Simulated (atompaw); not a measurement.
# Pseudopotential generation for zinc: PAW (atompaw), PBEsol

Do these settings give a usable potential? It is generated, then checked for scattering, ghosts and hardness.

The numbers are computed with atompaw 4.2.0.5 (PBEsol, scalar-relativistic, spin-unpolarised reference atom).

## 1. The atom and the settings

Typed settings, in words:

| Item | Value |
| --- | --- |
| element | zinc (Zn, Z = 30) |
| type | PAW |
| frozen core | [Ne] |
| valence charge | 20 |
| reference configuration | 3s2 3p6 3d10 4s2 4p0 |
| partial waves | 3s (bound); 4s (bound); 3p (bound); 4p (bound, empty); 3d (bound); 3d channel at -0.4 Ry |
| local potential | troulliermartins scheme with l = 3 at 1 Ry, radius 1.35 bohr |
| core correction | smooth core density matched at 0.90 bohr |
| augmentation charge | sinc compensation charge, radius 1.10 bohr; PAW radius 1.50 bohr; waves and projectors: bloechl |

## 2. Generation

Input file Zn.input:

```
Zn 30
GGA-PBESOL scalarrelativistic loggrid 1500 logderivrange -11 5 401
4 4 3 0 0 0
4 1 0
0 0 0
c
c
v
v
c
v
v
v
2
1.50 1.10 1.35 0.90
n
n
y
-0.4
n
bloechl sinc
3 1 troulliermartins
PWSCFOUT
UPFDX 0.0125d0 UPFXMIN -7.d0 UPFZMESH 30.d0
END
```

On the command line:

```console
atompaw < Zn.input > Zn.log
```

Output in the file Zn (summary file):

```text
 Completed calculations for Zn (AE)

 Exchange-correlation type: GGA, Perdew-Burke-Ernzerhof modified (PBEsol)

 Radial integration grid is logarithmic 
 r0 =   2.7940573E-04 h =   8.3821719E-03   n =      1500 rmax =   8.0000000E+01

 Scalar relativistic calculation

 AEatom converged in  44 iterations
   nz     =  30.00
   delta  =       1.273166012635E-17

 All Electron Orbital energies:         
  n  l      occupancy      energy
  1  0      2.0000000E+00 -6.9950447E+02
  2  0      2.0000000E+00 -8.5058369E+01
  3  0      2.0000000E+00 -9.4756721E+00
  4  0      2.0000000E+00 -4.4086323E-01
  2  1      6.0000000E+00 -7.3753320E+01
  3  1      6.0000000E+00 -6.1192042E+00
  4  1      0.0000000E+00 -7.9042663E-02
  3  2      1.0000000E+01 -7.4739598E-01

 Total energy
   Total                    :    -3589.20172691634798

 ---
 Completed calculations for Zn (SC)

 Exchange-correlation type: GGA, Perdew-Burke-Ernzerhof modified (PBEsol)

 Radial integration grid is logarithmic 
 r0 =   2.7940573E-04 h =   8.3821719E-03   n =      1500 rmax =   8.0000000E+01

 Scalar relativistic calculation

 SCatom converged in   1 iterations
   nz     =  30.00
   delta  =       9.393904242798E-18

 Valence Electron Orbital energies:         
  n  l      occupancy      energy
   3  0      2.0000000E+00 -9.4756721E+00
   4  0      2.0000000E+00 -4.4086323E-01
   3  1      6.0000000E+00 -6.1192042E+00
   4  1      0.0000000E+00 -7.9042663E-02
   3  2      1.0000000E+01 -7.4739598E-01

 Total energy
   Total                    :    -3589.20172691592870
   Valence                  :     -546.99808921355486

 PAW parameters: 
       lmax =            2
         rc =    1.5048526384246299     
        irc =         1026
   rc_shape =    1.1035001717456321     
    rc_vloc =    1.3608224614126316     
    rc_core =   0.90236025091809735     
   Vloc: Norm-conserving Troullier-Martins with l= 3;e=   1.0000E+00
   Projector type: Bloechl + Gram-Schmidt ortho.
   Sinc^2 compensation charge shape zeroed at   1.1035E+00

 Number of basis functions     6
 No.   n  nodes  l      Energy         Cp coeff         Occ
  1    3    2    0   -0.9475672E+01 -0.5501464E+01  0.2000000E+01
  2    4    3    0   -0.4408632E+00 -0.9742160E+01  0.2000000E+01
  3    3    1    1   -0.6119204E+01  0.3828871E+01  0.6000000E+01
  4    4    2    1   -0.7904266E-01  0.5601831E+01  0.0000000E+00
  5    3    0    2   -0.7473960E+00  0.1151860E+02  0.1000000E+02
  6  999    1    2   -0.4000000E+00  0.7074260E+02  0.0000000E+00

 Eigenvalues of overlap operator (in the basis of projectors):
    1        1.83860047E-02
    2        4.69265182E-01
    3        1.58684250E+00
    4        3.26653971E+00
    5        7.80803441E+00
    6        4.30073378E+01

 Orbital leakage outside PAW augmentation regions
   orb  is_core?  %out_of_sphere
   1 0    T          -0.00
   2 0    T           0.00
   3 0    F           0.75
   4 0    F          89.02
   2 1    T           0.00
   3 1    F           1.69
   4 1    F          97.41
   3 2    F          12.33

 Summary of PAW energies
   Total valence energy     :   -546.99809343806589
   Smooth energy            :    150.36483169190535
   One center               :   -697.36292512997125
   Smooth kinetic           :    132.01651131608645
   Vloc energy              :    -11.46341130674467
   Smooth exch-corr         :    -27.77239054441025
   One-center xc            :   -112.36219612335793
```

It took 5.3 s on 1 thread of Intel Xeon 6975P-C, shared host.

Partial waves on a coarse radial grid (AE all-electron, PS pseudo):

| r (bohr) | 3d AE | 3d PS | 3s AE | 3s PS |
| --- | --- | --- | --- | --- |
| 0.058 | 0.0346 | 0.0015 | 0.1038 | 0.2772 |
| 0.115 | 0.1643 | 0.0114 | -0.5819 | 0.5405 |
| 0.173 | 0.3530 | 0.0372 | -0.7008 | 0.7903 |
| 0.231 | 0.5476 | 0.0834 | -0.3791 | 1.0133 |
| 0.288 | 0.7147 | 0.1499 | 0.0946 | 1.1987 |
| 0.346 | 0.8478 | 0.2363 | 0.5589 | 1.3470 |
| 0.404 | 0.9419 | 0.3363 | 0.9243 | 1.4506 |
| 0.462 | 1.0004 | 0.4421 | 1.1698 | 1.5080 |
| 0.519 | 1.0289 | 0.5435 | 1.3038 | 1.5210 |
| 0.577 | 1.0349 | 0.6364 | 1.3521 | 1.4939 |
| 0.635 | 1.0236 | 0.7130 | 1.3357 | 1.4328 |
| 0.692 | 1.0007 | 0.7688 | 1.2767 | 1.3473 |
| 0.750 | 0.9692 | 0.8049 | 1.1899 | 1.2426 |
| 0.808 | 0.9323 | 0.8212 | 1.0885 | 1.1279 |
| 0.865 | 0.8930 | 0.8206 | 0.9836 | 1.0123 |
| 0.923 | 0.8516 | 0.8067 | 0.8774 | 0.8971 |
| 0.981 | 0.8098 | 0.7830 | 0.7757 | 0.7883 |
| 1.038 | 0.7691 | 0.7536 | 0.6824 | 0.6898 |
| 1.096 | 0.7287 | 0.7201 | 0.5954 | 0.5993 |
| 1.154 | 0.6896 | 0.6851 | 0.5169 | 0.5187 |
| 1.212 | 0.6520 | 0.6499 | 0.4470 | 0.4477 |
| 1.269 | 0.6167 | 0.6158 | 0.3861 | 0.3864 |
| 1.327 | 0.5825 | 0.5822 | 0.3317 | 0.3318 |
| 1.385 | 0.5501 | 0.5500 | 0.2843 | 0.2843 |
| 1.442 | 0.5199 | 0.5199 | 0.2438 | 0.2438 |
| 1.500 | 0.4909 | 0.4909 | 0.2081 | 0.2081 |

## 3. Does it scatter like the atom?

Taken from the files of the generation run. The phase is arctan(r·u′/u) with u = r·R, unwrapped, with energies in Ry. A pole is an energy at which the radial function vanishes at the test radius. The pseudo phase is shifted by a multiple of π to meet the all-electron one at the reference energy. Levels narrower than the energy grid can be missing from the poles. The last column is the largest difference on the grid between −1 and +1 Ry.

```tsv
channel	radius (bohr)	reference (Ry)	poles AE	poles PS	window around the reference with phases within 0.05 rad (Ry)	largest difference near zero (rad)
s	1.50	-0.44	-9.24	-9.24	the whole range	0.002
p	1.50	-0.08	-5.75	-5.75	the whole range	0.000
d	1.50	-0.75	0.06	0.06	below 2.8	0.002
```

Phases (rad) along the scan:

| E (Ry) | s AE | s PS | p AE | p PS |
| --- | --- | --- | --- | --- |
| -11.00 | 1.286 | 1.286 | 1.344 | 1.344 |
| -10.52 | 1.237 | 1.237 | 1.336 | 1.336 |
| -10.04 | 1.076 | 1.075 | 1.326 | 1.326 |
| -9.56 | -1.093 | -1.093 | 1.315 | 1.315 |
| -9.08 | -1.632 | -1.633 | 1.300 | 1.300 |
| -8.60 | -1.713 | -1.714 | 1.282 | 1.282 |
| -8.12 | -1.750 | -1.750 | 1.255 | 1.255 |
| -7.64 | -1.773 | -1.773 | 1.211 | 1.211 |
| -7.16 | -1.791 | -1.792 | 1.121 | 1.121 |
| -6.68 | -1.808 | -1.808 | 0.786 | 0.786 |
| -6.20 | -1.823 | -1.824 | -1.123 | -1.123 |
| -5.72 | -1.839 | -1.839 | -1.582 | -1.582 |
| -5.24 | -1.855 | -1.856 | -1.690 | -1.690 |
| -4.76 | -1.873 | -1.874 | -1.741 | -1.741 |
| -4.28 | -1.893 | -1.894 | -1.776 | -1.776 |
| -3.80 | -1.915 | -1.916 | -1.803 | -1.803 |
| -3.32 | -1.941 | -1.941 | -1.828 | -1.828 |
| -2.84 | -1.971 | -1.971 | -1.851 | -1.851 |
| -2.36 | -2.007 | -2.007 | -1.876 | -1.876 |
| -1.88 | -2.050 | -2.051 | -1.903 | -1.903 |
| -1.40 | -2.105 | -2.105 | -1.932 | -1.932 |
| -0.92 | -2.175 | -2.176 | -1.966 | -1.966 |
| -0.44 | -2.269 | -2.269 | -2.007 | -2.007 |
| 0.04 | -2.396 | -2.396 | -2.056 | -2.056 |
| 0.52 | -2.572 | -2.573 | -2.119 | -2.119 |
| 1.00 | -2.816 | -2.818 | -2.199 | -2.199 |
| 1.48 | -3.128 | -3.133 | -2.307 | -2.307 |
| 1.96 | -3.466 | -3.474 | -2.457 | -2.456 |
| 2.44 | -3.763 | -3.773 | -2.665 | -2.665 |
| 2.92 | -3.988 | -3.999 | -2.947 | -2.947 |
| 3.40 | -4.151 | -4.162 | -3.285 | -3.284 |
| 3.88 | -4.268 | -4.279 | -3.614 | -3.613 |
| 4.36 | -4.355 | -4.366 | -3.880 | -3.879 |
| 4.84 | -4.421 | -4.433 | -4.073 | -4.072 |

## 4. Plane-wave convergence, by spherical Bessel functions

This step uses the generator's waves and projectors in a separate script. Basis: spherical Bessel functions vanishing at 20 bohr, q² up to the cutoff; potential fixed at the reference.

All-electron valence levels (Ry): 3s -9.4757, 4s -0.4409, 3p -6.1192, 4p -0.0790, 3d -0.7474. The lowest levels of each channel (Ry) by cutoff; the last column sums, over occupied levels, occupation times the distance from the level at 400 Ry. A positive value at high cutoff is not a bound level.

| cutoff (Ry) | s #1 | s #2 | p #1 | p #2 | d #1 | f #1 | Σ f·Δε (mRy) |
| --- | --- | --- | --- | --- | --- | --- | --- |
| 8 | -6.0892 | -0.2427 | -1.8649 | 0.0021 | 0.0665 | 0.1146 | 40833.6 |
| 18 | -8.6955 | -0.3895 | -4.3275 | -0.0321 | -0.0207 | 0.1146 | 19680.5 |
| 40 | -9.4609 | -0.4386 | -5.9177 | -0.0679 | -0.6645 | 0.1146 | 2071.7 |
| 60 | -9.4713 | -0.4406 | -6.1043 | -0.0774 | -0.7365 | 0.1146 | 207.4 |
| 100 | -9.4751 | -0.4407 | -6.1188 | -0.0790 | -0.7472 | 0.1146 | 5.5 |
| 110 | -9.4754 | -0.4408 | -6.1189 | -0.0790 | -0.7473 | 0.1146 | 2.9 |
| 140 | -9.4757 | -0.4409 | -6.1191 | -0.0790 | -0.7474 | 0.1146 | 0.5 |
| 180 | -9.4757 | -0.4409 | -6.1192 | -0.0790 | -0.7474 | 0.1146 | 0.1 |
| 400 | -9.4757 | -0.4409 | -6.1192 | -0.0790 | -0.7474 | 0.1146 | 0.0 |

The sum stays within 10 mRy from 100 Ry and within 1 mRy from 140 Ry. The sum leaves out empty levels, which can need more. Ghost test: no level below the all-electron spectrum of its channel (s, p, d, f tested).

## 5. Outcome

| quantity | value |
| --- | --- |
| cutoffs for 10 and 1 mRy, occupied levels | 100 Ry and 140 Ry |
| bound ghosts | none found |
| largest phase difference near zero energy, channels read | 0.002 rad |
| lowest eigenvalue of the overlap (Bessel basis) | 0.007 (d) |
| share of valence orbitals outside the PAW sphere | 3s 1 %, 4s 89 %, 3p 2 %, 4p 97 %, 3d 12 % |
| UPF file | written |

The overlap operator is nearly singular (0.007). The potential is hard: the looser tolerance needs 100 Ry. It is free of bound ghosts as far as tested. Near zero energy the phases of the channels with partial waves agree within 0.002 rad.
